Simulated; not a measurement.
# Ti2Ga: one candidate of a structure search

Where does this trial cell of Ti2Ga go when cell and atoms are let free?

Computed with an electronic-structure code (DFT PBE, scalar-relativistic, plane waves, PAW, unless a step's input says otherwise).

### 1 The system as given

It takes space group P-6m2 (No. 187, hexagonal). The conventional cell has a = 3.677 Å, b = 3.677 Å, c = 4.399 Å, α = 90.00°, β = 90.00°, γ = 120.00°. Ti (site symmetry -6m2) is surrounded by 3 Ti at 2.12 Å. Ti (site symmetry -6m2) is surrounded by 3 Ti at 2.12 Å and 2 Ga at 2.20 Å. Ga (site symmetry -6m2) has 2 Ti at 2.20 Å as nearest neighbours.

Structure file:

```cif
data_structure
_symmetry_space_group_name_H-M 'P-6m2'
_symmetry_Int_Tables_number 187
_cell_length_a 3.6774
_cell_length_b 3.6774
_cell_length_c 4.3994
_cell_angle_alpha 90.000
_cell_angle_beta 90.000
_cell_angle_gamma 120.000
_cell_volume 51.53
loop_
_atom_site_label
_atom_site_type_symbol
_atom_site_symmetry_multiplicity
_atom_site_Wyckoff_symbol
_atom_site_fract_x
_atom_site_fract_y
_atom_site_fract_z
_atom_site_occupancy
Ti1 Ti 1 d 0.33333 0.66667 0.50000 1
Ti2 Ti 1 b 0.00000 0.00000 0.50000 1
Ga1 Ga 1 a 0.00000 0.00000 0.00000 1
```

Recipe of the guess: random cell by space group and Wyckoff sites (P-6m2, No. 187). Its size is a rough estimate.

### 2 Probe: one point on a coarse mesh

Input file input.yaml:

```yaml
crystal:
  lattice:
    - [3.67744979, 0.0, 0.0]
    - [-1.8387249, 3.18476494, 0.0]
    - [0.0, 0.0, 4.39944358]
  atoms:
    - { symbol: Ti, position: [0.66666667, 0.33333333, 0.5] }
    - { symbol: Ti, position: [0.33333333, 0.66666667, 0.5] }
    - { symbol: Ga, position: [0.33333333, 0.66666667, 0.0] }
basis:
  ecutwfc: 420
kpoints:
  mp_grid: { grid: [6, 6, 4] }
hamiltonian:
  xc: pbe
scf:
  occupations: { method: gaussian, width: 0.1 }
  lower_state_search: "off"
output:
  forces: true
  stress: true
  eigenvalues: true
```

Launch:

```bash
dft run input.yaml --threads 1 --pin off --max-ram 2560MiB --backend cpu --events-out ev --progress --plain --runs-dir out
```

The log of the run (excerpt; [...] marks lines left out):

```text
[...]
SCF converged after 8 iterations
Free energy (F): -8776.355992 eV
[...]
E sigma→0 (E₀):  -8776.345498 eV
Entropy (-TS):   -0.020989 eV (-6.996 meV/atom)
Fermi energy:    11.768473 eV
[...]
--- Forces (eV/Å), atoms counted from 1 ---
  atom   1  Ti     0.00000000    -0.00000000     0.00000000
  atom   2  Ti    -0.00000000     0.00000000     0.00000000
  atom   3  Ga    -0.00000000     0.00000000     0.00000000
[...]
--- Stress (GPa, compression-positive) ---
       16.072430       0.000000       0.000000
       -0.000000      16.072430       0.000000
        0.000000       0.000000      53.611931
  P = ⅓ Tr σ = 28.5856 GPa (285.856 kbar)
--- Band table (eV; the first three rows and the last of 21) ---
  k-point 0: bands = ["-44.7250", "-43.1556", "-21.9137", "-21.9137", "-20.7026", "-19.6382", "-19.2105", "-19.2105", "-2.5952", "-2.4203", "-2.4203", "-2.2947", "-2.2947", "3.9798", "9.9247", "11.8104", "11.8104", "12.4029", "12.6469", "12.6469", "13.7967", "13.7967", "14.9537"]
[...]
```

Wall time 3.9 s (1 thread of Intel Xeon Platinum 8259CL at 2.50GHz (Skylake/Cascade Lake), shared host); peak memory 0.4 GiB.

Read-out: pressure 28.6 GPa, largest force 0.00 eV/Å, gap on this mesh none (metal). A guess like this is first relaxed loosely on the coarse mesh.

### 3 A loose first relaxation

input.yaml, as its differences from that of step 2:

```diff
@@ -22 +22,6 @@
   eigenvalues: true
+relax:
+  adjacent_minimum: "off"
+  f_tol: 0.04
+  max_steps: 70
+  cell: { stress_tol: 0.4 }
```

Launch:

```bash
dft run input.yaml --threads 1 --pin off --max-ram 2560MiB --backend cpu --events-out ev --progress --plain --runs-dir out
```

The log of the run:

```text
Warning: RAYON_NUM_THREADS=1 ignored (pool sized by the plan → 1); use --threads N
Engine: dft, x86_64-unknown-linux-gnu
Pseudopotentials: kind: paw
Pseudopotential: Ti, paw, valence charge 12, recommended cutoff 420 eV (normal), Ti.paw
Pseudopotential: Ga, paw, valence charge 13, recommended cutoff 420 eV (normal), Ga.paw
Functional definition: PBE
  parameter kappa = 0.804
  parameter beta = 0.06672455060314922
  exchange = pbe_x(kappa = kappa, mu = beta*pi^2/3)
  correlation = pbe_c(beta = beta)
Crystal: 3 atoms, lattice volume = 51.525 Å³
Basis set: ecut = 420 eV, 999 PW (Γ), exchange–correlation on 50×50×60 points (8 copies of the dense FFT grid, shifted against one another)
Bands: 23, of which v1, the nominal top of the filled ones, is band 19 counted from 1 (18 counted from 0)
Symmetry: 12 space group operations
Space group: P-6m2 (ITA 187), of the structure as read, at distance tolerance 3.7e-5 Å
k-points: 21 of 144 (time reversal used)
Non-local potential: Ti, projectors of the file, l = 0: 3, l = 1: 2, l = 2: 3, l = 3: 1
Non-local potential: Ga, projectors of the file, l = 0: 2, l = 1: 2, l = 2: 3, l = 3: 1
PAW form: soft (Blöchl's): semilocal exchange-correlation on the pseudo side does not see the compensation charge
PAW one-centre angular grid: Ti, 590 points (default); XC on 64 Gauss nodes
PAW one-centre angular grid: Ga, 590 points (default); XC on 64 Gauss nodes
Initial density: superposition of atomic densities (neutral atoms: chi_scale 0, normalization atom), corrected by the library's trained network
Initial wavefunctions: pseudopotential atomic-orbital guess
Functional: x = pbe(κ = 0.804, μ = 0.2195149727645171), c = pbe(β = 0.06672455060314922)
SCF iter   1: F=—  HF=-8776.424786 eV  |F-HF|=—  |Δ(HF+E_count)|=         —  Δρ=2.28e-2  dr2=2.95e-1  ethr=1.77e-3  ⟨swp⟩=4.5  Hψ=1862  notcnv=0
preconditioner: auto → Kerker (q_TF=auto, 2.582 Å⁻¹)  [metal: Δε(μ)=0.028 eV  Ē_g=9.815 eV  σ=0.100 eV  W_gap=0.16  n_scr=20 (ndim 8)  ℏωp=23.7 eV  f_vac=0.000  D(μ)=3.29/eV (n_scr^D=22)]
SCF iter   2: F=—  HF=-8776.376724 eV  |F-HF|=—  |Δ(HF+E_count)|=   4.81e-2  Δρ=1.24e-2  dr2=9.73e-2  ethr=7.97e-4  ⟨swp⟩=2.0  Hψ=722  notcnv=0  defer=4
SCF iter   3: F=—  HF=-8776.357051 eV  |F-HF|=—  |Δ(HF+E_count)|=   1.97e-2  Δρ=2.08e-3  dr2=2.91e-3  ethr=2.63e-4  ⟨swp⟩=2.1  Hψ=677  notcnv=0  defer=4
SCF iter   4: F=—  HF=-8776.356694 eV  |F-HF|=—  |Δ(HF+E_count)|=   3.57e-4  Δρ=1.11e-3  dr2=6.54e-4  ethr=7.87e-6  ⟨swp⟩=2.0  Hψ=702  notcnv=0  defer=4
SCF iter   5: F=—  HF=-8776.356223 eV  |F-HF|=—  |Δ(HF+E_count)|=   4.72e-4  Δρ=4.29e-4  dr2=2.19e-4  ethr=1.77e-6  ⟨swp⟩=2.0  Hψ=620  notcnv=0  defer=4
SCF iter   6: F=—  HF=-8776.356158 eV  |F-HF|=—  |Δ(HF+E_count)|=   6.42e-5  Δρ=1.89e-4  dr2=2.13e-5  ethr=5.91e-7  ⟨swp⟩=2.0  Hψ=670  notcnv=0  defer=4
SCF iter   7: F=—  HF=-8776.355992 eV  |F-HF|=—  |Δ(HF+E_count)|=   1.66e-4  Δρ=4.94e-5  dr2=1.36e-6  ethr=5.77e-8  ⟨swp⟩=2.0  Hψ=584  notcnv=0  defer=4
SCF iter   8: F=-8776.355992 eV  HF=-8776.355992 eV  |F-HF|=1.79e-8  |Δ(HF+E_count)|=   2.73e-7  Δρ=1.20e-5  dr2=7.40e-8  ethr=2.70e-10  ⟨swp⟩=4.2  Hψ=2032  notcnv=0
SCF 1 converged in 8 iterations: F = -8776.355992 eV  dr2 = 7.40e-8
relax step   1: F+E_penalty+E_count = -8776.35599246 eV  Δ(F+E_penalty+E_count) = +0.000e0 eV  max|allowed force component| = 4.441e-16 eV/Å  Δτ_max = 0.0000 Å  P = +28.586 GPa  Ω = 51.525 Å³  (8 SCF iters, dr2 threshold 1.00e-7 eV, accepted)
Crystal: 3 atoms, lattice volume = 55.809 Å³
Basis set: ecut = 420 eV, 1095 PW (Γ), exchange–correlation on 50×50×60 points (8 copies of the dense FFT grid, shifted against one another)
Initial density: handed on by an earlier stage of this run
Initial wavefunctions: those handed on with the density
iter 1 solved again at ethr=9.64e-4 eV; its pass at ethr=3.10e-3 eV (dr2=3.57e-1 eV) is discarded
SCF iter   1: F=—  HF=-8777.204545 eV  |F-HF|=—  |Δ(HF+E_count)|=         —  Δρ=1.71e-2  dr2=3.57e-1  ethr=9.64e-4  ⟨swp⟩=1.0  Hψ=2900  notcnv=0
preconditioner: auto → Kerker (q_TF=auto, 2.548 Å⁻¹)  [metal: Δε(μ)=0.052 eV  Ē_g=9.660 eV  σ=0.100 eV  W_gap=0.28  n_scr=20 (ndim 8)  ℏωp=22.8 eV  f_vac=0.005  D(μ)=3.20/eV (n_scr^D=22)]
SCF iter   2: F=—  HF=-8777.165387 eV  |F-HF|=—  |Δ(HF+E_count)|=   3.92e-2  Δρ=7.82e-3  dr2=1.01e-1  ethr=9.64e-4  ⟨swp⟩=2.0  Hψ=613  notcnv=0
SCF iter   3: F=—  HF=-8777.150445 eV  |F-HF|=—  |Δ(HF+E_count)|=   1.49e-2  Δρ=3.59e-3  dr2=1.38e-2  ethr=2.73e-4  ⟨swp⟩=2.0  Hψ=793  notcnv=0
SCF iter   4: F=—  HF=-8777.145782 eV  |F-HF|=—  |Δ(HF+E_count)|=   4.66e-3  Δρ=1.45e-3  dr2=2.90e-3  ethr=3.73e-5  ⟨swp⟩=2.0  Hψ=718  notcnv=0
SCF iter   5: F=—  HF=-8777.145331 eV  |F-HF|=—  |Δ(HF+E_count)|=   4.51e-4  Δρ=6.07e-4  dr2=3.75e-4  ethr=7.84e-6  ⟨swp⟩=2.3  Hψ=665  notcnv=0
SCF iter   6: F=—  HF=-8777.145304 eV  |F-HF|=—  |Δ(HF+E_count)|=   2.70e-5  Δρ=1.90e-4  dr2=2.97e-5  ethr=1.01e-6  ⟨swp⟩=2.0  Hψ=596  notcnv=0
SCF iter   7: F=—  HF=-8777.145292 eV  |F-HF|=—  |Δ(HF+E_count)|=   1.19e-5  Δρ=6.77e-5  dr2=2.61e-6  ethr=8.04e-8  ⟨swp⟩=2.0  Hψ=710  notcnv=0
SCF iter   8: F=-8777.145293 eV  HF=-8777.145293 eV  |F-HF|=1.36e-8  |Δ(HF+E_count)|=   1.48e-6  Δρ=1.81e-5  dr2=2.45e-7  ethr=8.11e-10  ⟨swp⟩=3.9  Hψ=2203  notcnv=0
SCF 2 converged in 8 iterations: F = -8777.145293 eV  dr2 = 2.45e-7
relax step   2: F+E_penalty+E_count = -8777.14529309 eV  Δ(F+E_penalty+E_count) = -7.893e-1 eV  max|allowed force component| = 7.093e-17 eV/Å  Δτ_max = 0.0000 Å  P = +17.282 GPa  Ω = 55.809 Å³  energy of the carried Pulay correction = -1.409e-3 eV  (8 SCF iters, dr2 threshold 3.00e-7 eV, accepted)
Crystal: 3 atoms, lattice volume = 62.273 Å³
Basis set: ecut = 420 eV, 1229 PW (Γ), exchange–correlation on 50×50×60 points (8 copies of the dense FFT grid, shifted against one another)
iter 1 solved again at ethr=1.85e-3 eV; its pass at ethr=3.10e-3 eV (dr2=6.85e-1 eV) is discarded
SCF iter   1: F=—  HF=-8777.777587 eV  |F-HF|=—  |Δ(HF+E_count)|=         —  Δρ=2.02e-2  dr2=6.81e-1  ethr=1.85e-3  ⟨swp⟩=1.0  Hψ=3099  notcnv=0
preconditioner: auto → LDOS  [metal: Δε(μ)=0.013 eV  Ē_g=9.469 eV  σ=0.100 eV  W_gap=0.07  n_scr=20 (ndim 8)  ℏωp=21.6 eV  f_vac=0.011  D(μ)=4.70/eV (n_scr^D=52)  β→1.0]
SCF iter   2: F=—  HF=-8777.660456 eV  |F-HF|=—  |Δ(HF+E_count)|=   1.17e-1  Δρ=6.69e-3  dr2=1.47e-2  ethr=1.84e-3  ⟨swp⟩=2.4  Hψ=699  notcnv=0
preconditioner: auto → Kerker (q_TF=auto, 2.502 Å⁻¹)  [metal: Δε(μ)=0.007 eV  Ē_g=9.038 eV  σ=0.100 eV  W_gap=0.04  n_scr=20 (ndim 8)  ℏωp=21.6 eV  f_vac=0.006  D(μ)=5.76/eV (n_scr^D=72)  β→0.5]
SCF iter   3: F=—  HF=-8777.666090 eV  |F-HF|=—  |Δ(HF+E_count)|=   5.63e-3  Δρ=4.93e-3  dr2=1.91e-2  ethr=3.97e-5  ⟨swp⟩=2.6  Hψ=1130  notcnv=0  defer=3
SCF iter   4: F=—  HF=-8777.663626 eV  |F-HF|=—  |Δ(HF+E_count)|=   2.46e-3  Δρ=1.71e-3  dr2=1.69e-3  ethr=3.97e-5  ⟨swp⟩=2.0  Hψ=692  notcnv=0  defer=3
SCF iter   5: F=—  HF=-8777.664160 eV  |F-HF|=—  |Δ(HF+E_count)|=   5.33e-4  Δρ=4.87e-4  dr2=1.70e-4  ethr=4.57e-6  ⟨swp⟩=2.0  Hψ=695  notcnv=0  defer=3
SCF iter   6: F=—  HF=-8777.664178 eV  |F-HF|=—  |Δ(HF+E_count)|=   1.86e-5  Δρ=1.43e-4  dr2=1.33e-5  ethr=4.60e-7  ⟨swp⟩=2.1  Hψ=712  notcnv=0  defer=3
SCF iter   7: F=—  HF=-8777.664183 eV  |F-HF|=—  |Δ(HF+E_count)|=   4.47e-6  Δρ=6.04e-5  dr2=3.66e-6  ethr=3.59e-8  ⟨swp⟩=2.0  Hψ=725  notcnv=0  defer=3
SCF iter   8: F=-8777.664184 eV  HF=-8777.664184 eV  |F-HF|=7.37e-9  |Δ(HF+E_count)|=   8.43e-7  Δρ=1.84e-5  dr2=2.19e-7  ethr=8.11e-10  ⟨swp⟩=5.1  Hψ=2389  notcnv=0
SCF 3 converged in 8 iterations: F = -8777.664184 eV  dr2 = 2.19e-7
relax step   3: F+E_penalty+E_count = -8777.66418366 eV  Δ(F+E_penalty+E_count) = -5.189e-1 eV  max|allowed force component| = 1.295e-16 eV/Å  Δτ_max = 0.0000 Å  P = +7.549 GPa  Ω = 62.273 Å³  energy of the carried Pulay correction = -3.452e-3 eV  (8 SCF iters, dr2 threshold 3.00e-7 eV, accepted)
[... 14 lines left out ...]
relax step   4: F+E_penalty+E_count = -8777.84361154 eV  Δ(F+E_penalty+E_count) = -1.794e-1 eV  max|allowed force component| = 3.331e-16 eV/Å  Δτ_max = 0.0000 Å  P = -0.427 GPa  Ω = 71.203 Å³  energy of the carried Pulay correction = -5.999e-3 eV  (9 SCF iters, dr2 threshold 3.00e-7 eV, accepted)
[... 11 lines left out ...]
relax step   5: F+E_penalty+E_count = -8777.84482054 eV  Δ(F+E_penalty+E_count) = -1.209e-3 eV  max|allowed force component| = 3.562e-16 eV/Å  Δτ_max = 0.0000 Å  P = -0.011 GPa  Ω = 71.003 Å³  energy of the carried Pulay correction = -5.994e-3 eV  (7 SCF iters, dr2 threshold 3.00e-7 eV, accepted)
[... 14 lines left out ...]
relax step   6: F+E_penalty+E_count = -8777.88569470 eV  Δ(F+E_penalty+E_count) = -4.087e-2 eV  max|allowed force component| = 3.585e-16 eV/Å  Δτ_max = 0.0000 Å  P = +1.213 GPa  Ω = 71.003 Å³  stress off target by 2.00e0 GPa  SCF on the basis re-selected at this cell (its energy is not comparable with the rows above)  (9 SCF iters)
[... 14 lines left out ...]
relax step   7: F+E_penalty+E_count = -8777.89458713 eV  Δ(F+E_penalty+E_count) = -8.892e-3 eV  max|allowed force component| = 1.912e-16 eV/Å  Δτ_max = 0.0000 Å  P = +0.319 GPa  Ω = 73.036 Å³  energy of the carried Pulay correction = -3.178e-4 eV  (8 SCF iters, dr2 threshold 3.00e-7 eV, accepted)
[... 12 lines left out ...]
relax step   8: F+E_penalty+E_count = -8777.89527417 eV  Δ(F+E_penalty+E_count) = -6.870e-4 eV  max|allowed force component| = 2.028e-16 eV/Å  Δτ_max = 0.0000 Å  P = +0.050 GPa  Ω = 73.785 Å³  energy of the carried Pulay correction = -4.673e-4 eV  (8 SCF iters, dr2 threshold 3.00e-7 eV, accepted)
iter 1 solved again at ethr=1.26e-7 eV; its pass at ethr=3.10e-3 eV (dr2=4.66e-5 eV) is discarded
SCF iter   1: F=—  HF=-8777.894316 eV  |F-HF|=—  |Δ(HF+E_count)|=         —  Δρ=3.51e-4  dr2=2.54e-6  ethr=1.26e-7  ⟨swp⟩=3.0  Hψ=3018  notcnv=0
preconditioner: auto → LDOS  [metal: Δε(μ)=0.046 eV  Ē_g=8.786 eV  σ=0.100 eV  W_gap=0.25  n_scr=20 (ndim 8)  ℏωp=19.8 eV  f_vac=0.014  D(μ)=9.13/eV (n_scr^D=120)  β→1.0]
SCF iter   2: F=—  HF=-8777.895576 eV  |F-HF|=—  |Δ(HF+E_count)|=   1.26e-3  Δρ=2.53e-5  dr2=6.33e-7  ethr=6.88e-9  ⟨swp⟩=2.0  Hψ=699  notcnv=0
SCF iter   3: F=—  HF=-8777.895576 eV  |F-HF|=—  |Δ(HF+E_count)|=   5.87e-7  Δρ=1.89e-5  dr2=1.71e-7  ethr=1.71e-9  ⟨swp⟩=2.0  Hψ=694  notcnv=0
SCF iter   4: F=—  HF=-8777.895576 eV  |F-HF|=—  |Δ(HF+E_count)|=   3.14e-7  Δρ=4.05e-6  dr2=1.59e-8  ethr=4.61e-10  ⟨swp⟩=2.0  Hψ=643  notcnv=0
SCF iter   5: F=—  HF=-8777.895576 eV  |F-HF|=—  |Δ(HF+E_count)|=   4.81e-8  Δρ=1.74e-6  dr2=2.18e-9  ethr=4.30e-11  ⟨swp⟩=2.2  Hψ=621  notcnv=0
SCF iter   6: F=-8777.895576 eV  HF=-8777.895576 eV  |F-HF|=1.89e-10  |Δ(HF+E_count)|=   3.56e-9  Δρ=7.15e-7  dr2=1.51e-10  ethr=5.19e-12  ⟨swp⟩=4.0  Hψ=1489  notcnv=0
SCF 9 converged in 6 iterations: F = -8777.895576 eV  dr2 = 1.51e-10
relax step   9: F+E_penalty+E_count = -8777.89557616 eV  Δ(F+E_penalty+E_count) = -3.020e-4 eV  max|allowed force component| = 1.889e-16 eV/Å  Δτ_max = 0.0000 Å  P = +0.033 GPa  Ω = 73.785 Å³  stress off target by 5.80e-2 GPa  SCF on the basis re-selected at this cell (its energy is not comparable with the rows above)  (6 SCF iters)
basis re-selected at this cell: Δ(F+E_penalty+E_count) = -3.020e-4 eV, ΔP = -0.017 GPa vs the last step (what re-selecting the basis moved, of the pressure what is left beyond the Pulay correction that the steps carried, after the strain that the cell walked since its last selection, with what the two solves' SCF thresholds leave and, on support functions, any second-order correction that the steps lacked; it is no measure of the basis error at this ecutwfc). This SCF's stress stands 5.80e-2 GPa from its target on what of the cell is left free (relax.cell.stress_tol is 4.00e-1 GPa) and its largest allowed force component is 1.89e-16 eV/Å (relax.f_tol is 4.00e-2 eV/Å): within both
SCF converged after 6 iterations
Free energy (F): -8777.895576 eV
Harris-Foulkes:  -8777.895576 eV  (|F-HF|=1.89e-10)
Internal energy: -8777.849948 eV  (E = F + TS)
E sigma→0 (E₀):  -8777.872762 eV
Entropy (-TS):   -0.045628 eV (-15.209 meV/atom)
Fermi energy:    7.275915 eV
--- Per-component energies (eV) ---
  E_band       = -504.642620
  E_kinetic    = 664.417862
  E_local      = -4553.934500  (includes V_loc(G=0)·N_el)
  E_nonlocal   = 445.839089
  E_hartree    = 1995.777698
  E_xc         = -261.789944
  E_vxc        = -298.613075  (∫ρ·V_xc dr)
  E_paw        = -4084.793988  (= ΣΔE_a)
  E_vpaw       = -753.907918  (= ΣTr[D̂ρ^β])
  E_aug_tail   = 0.000124  (compensation charges beyond the density's cutoff)
  E_ewald      = -2983.366289
  E_smearing   = -0.045628  (= −TS)
  E_closure    = 0.000000  (closes the sum)
  Σ components = -8777.895576   (vs F -8777.895576, Δ=0.00e0)
--- Forces (eV/Å), atoms counted from 1 ---
  atom   1  Ti    -0.00000000     0.00000000    -0.00000000
  atom   2  Ti     0.00000000    -0.00000000     0.00000000
  atom   3  Ga     0.00000000    -0.00000000     0.00000000
  max |Σ_I F_I| component: 9.95e-17 eV/Å
--- Stress (GPa, compression-positive) ---
        0.057987      -0.000000       0.000000
       -0.000000       0.057987      -0.000000
        0.000000      -0.000000      -0.015995
  P = ⅓ Tr σ = 0.0333 GPa (0.333 kbar)
--- Band table (eV; the first three rows and the last of 21) ---
  k-point 0: bands = ["-49.2499", "-48.5467", "-25.9949", "-25.9949", "-25.4630", "-24.8133", "-24.6744", "-24.6744", "-6.7948", "-6.7796", "-6.7796", "-6.7411", "-6.7411", "0.7321", "5.4001", "7.1463", "7.5651", "7.5651", "7.9442", "7.9442", "8.4557", "8.4557", "9.5218"]
  k-point 1: bands = ["-49.2499", "-48.5467", "-25.9949", "-25.9949", "-25.4636", "-24.8156", "-24.6744", "-24.6744", "-6.7797", "-6.7797", "-6.7742", "-6.7384", "-6.7384", "1.0831", "4.6561", "6.6732", "7.3715", "7.3715", "7.9966", "7.9966", "8.4903", "8.4903", "9.7149"]
  k-point 2: bands = ["-49.2499", "-48.5466", "-25.9949", "-25.9949", "-25.4643", "-24.8180", "-24.6745", "-24.6745", "-6.7797", "-6.7797", "-6.7537", "-6.7357", "-6.7357", "1.6362", "3.6661", "6.5176", "7.2167", "7.2167", "8.0322", "8.0322", "8.5145", "8.5145", "9.9171"]
  k-point 20: bands = ["-49.1229", "-48.6840", "-26.1713", "-25.5110", "-25.3974", "-25.1601", "-24.8873", "-24.4781", "-6.7730", "-6.7720", "-6.7462", "-6.7420", "-6.7412", "3.0746", "5.4074", "5.5702", "6.2132", "6.4251", "7.4537", "7.6129", "8.8054", "8.9926", "9.6146"]
--- Relaxed structure (7 steps of the walk, 7 accepted, 2 SCFs on fresh bases) ---
  F+E_penalty+E_count = -8777.89557616 eV   max|allowed force component| = 1.889e-16 eV/Å   (the final SCF, on the basis selected at the relaxed cell)
  cell:  # Å, volume = 73.7847 Å³
    - [4.098943511058146, 3.2176187294429276e-9, 0.0]
    - [-2.0494717583156126, 3.5497892076449267, 0.0]
    - [0.0, 0.0, 5.070979717359671]
  atoms:
    - { symbol: Ti, position: [0.6666666666666666, 0.3333333333333333, 0.5000000000000001] }
    - { symbol: Ti, position: [0.3333333333333333, 0.6666666666666666, 0.5000000000000001] }
    - { symbol: Ga, position: [0.3333333333333333, 0.6666666666666666, 0.0] }
```

Wall time 50 s (1 thread of Intel Xeon Platinum 8259CL at 2.50GHz (Skylake/Cascade Lake), shared host); peak memory 0.45 GiB.

The steps of the relaxation:

| step | E - E(step 1) (eV/cell) | largest force component (eV/Å) | pressure (GPa) | volume (Å³) |
| --- | --- | --- | --- | --- |
| 1 | 0.0000 | 0.0000 | 28.59 | 51.53 |
| 2 | -0.7893 | 0.0000 | 17.28 | 55.81 |
| 3 | -1.3082 | 0.0000 | 7.55 | 62.27 |
| 4 | -1.4876 | 0.0000 | -0.43 | 71.20 |
| 5 | -1.4888 | 0.0000 | -0.01 | 71.00 |
| 6 | -1.5297 | 0.0000 | 1.21 | 71.00 |
| 7 | -1.5386 | 0.0000 | 0.32 | 73.04 |
| 8 | -1.5393 | 0.0000 | 0.05 | 73.78 |
| 9 | -1.5396 | 0.0000 | 0.03 | 73.78 |

Step 1 is the start. Steps 6, 9 each repeat the geometry before them on a plane-wave basis chosen anew, so the energy can jump there without any move.

|  | before | after | change |
| --- | --- | --- | --- |
| a (Å) | 3.677 | 4.099 | +11.5 % |
| b (Å) | 3.677 | 4.099 | +11.5 % |
| c (Å) | 4.399 | 5.071 | +15.3 % |
| volume (Å³/atom) | 17.18 | 24.59 | +43.2 % |
| shortest distance (Å) | 2.123 | 2.367 | +11.5 % |
| space group (0.01 Å) | P-6m2 | P-6m2 | same |

The run keeps the 12 symmetry operations of the start, so it could not have lowered the symmetry.

### 4 Spin check on a coarse mesh

Input file input.yaml:

```yaml
crystal:
  lattice:
    - [4.0989435111, 0.0, 0.0]
    - [-2.0494717555, 3.5497892093, 0.0]
    - [0.0, 0.0, 5.0709797174]
  atoms:
    - { symbol: Ti, position: [0.6666666667, 0.3333333333, 0.5], spin: 1.0 }
    - { symbol: Ti, position: [0.3333333333, 0.6666666667, 0.5], spin: 1.0 }
    - { symbol: Ga, position: [0.3333333333, 0.6666666667, 0.0] }
basis:
  ecutwfc: 420
kpoints:
  mp_grid: { grid: [6, 6, 4] }
hamiltonian:
  xc: pbe
scf:
  occupations: { method: gaussian, width: 0.1 }
  lower_state_search: "off"
output:
  forces: true
  stress: true
  eigenvalues: true
  populations: true
magnetization:
  spin_polarized: true
```

Launch:

```bash
dft run input.yaml --threads 1 --pin off --max-ram 2560MiB --backend cpu --events-out ev --progress --plain --runs-dir out
```

The log of the run (excerpt; [...] marks lines left out):

```text
[...]
SCF converged after 18 iterations
Magnetization: 2.7346 μB (19.8673 up, 17.1327 down)
Absolute magnetization: 2.8571 μB (∫|ρ↑−ρ↓|, with the PAW one-centre terms)
Spin contamination: 0.0468 ħ² per cell (⟨S²⟩ above its minimum at these occupations)
Per-site moments (μB) at R_I (Å): [(1.0411904321306555, 0.9761920325561224), (0.9246497413552535, 0.9761920325561224), (-0.003505228094554452, 1.04588956671375)]
Free energy (F): -8778.129455 eV
[...]
E sigma→0 (E₀):  -8778.121712 eV
Entropy (-TS):   -0.015486 eV (-5.162 meV/atom)
Fermi energy:    7.303715 eV
[...]
--- Forces (eV/Å), atoms counted from 1 ---
  atom   1  Ti     0.00000000    -0.00000000     0.00000000
  atom   2  Ti    -0.00000000     0.00000000     0.00000000
  atom   3  Ga    -0.00000000     0.00000000     0.00000000
[...]
--- Stress (GPa, compression-positive) ---
        2.165937      -0.000000       0.000000
       -0.000000       2.165937      -0.000000
        0.000000      -0.000000       1.804192
  P = ⅓ Tr σ = 2.0454 GPa (20.454 kbar)
--- Band table (eV; the first three rows and the last of 42) ---
  k-point 0 ↑: bands = ["-49.5959", "-48.8834", "-26.3432", "-26.3432", "-25.8541", "-25.1988", "-24.9950", "-24.9950", "-6.8426", "-6.8194", "-6.8194", "-6.7874", "-6.7874", "0.6375", "4.9998", "7.0010", "7.2043", "7.2043", "7.5915", "7.5915", "7.9978", "7.9978", "9.2169", "9.9144"]
[...]
--- Löwdin populations: 3 sites ---
  site symbol       q [e]    m [muB]
     0     Ti     11.5803     1.4821
     1     Ti     11.6976     1.3084
     2     Ga     13.6067    -0.0618
  spilling = 0.003119 (of n_electrons = 37.000000)
```

It took 19 s on 1 thread of Intel Xeon Platinum 8259CL at 2.50GHz (Skylake/Cascade Lake), shared host; peak memory 0.41 GiB.

Site by site:

| atom | moment in the atom's sphere (μB) | Löwdin electrons |
| --- | --- | --- |
| Ti1 | 1.04 | 11.58 |
| Ti2 | 0.92 | 11.70 |
| Ga3 | 0.00 | 13.61 |

The same cell is solved with trial moments on Ti. The largest site moment that stays is 1.04 μB and the cell's total 2.73 μB. The workflow keeps spin only above 0.25 μB on a site, so spin is kept from here on.

(Continued in part 2 of 2.)
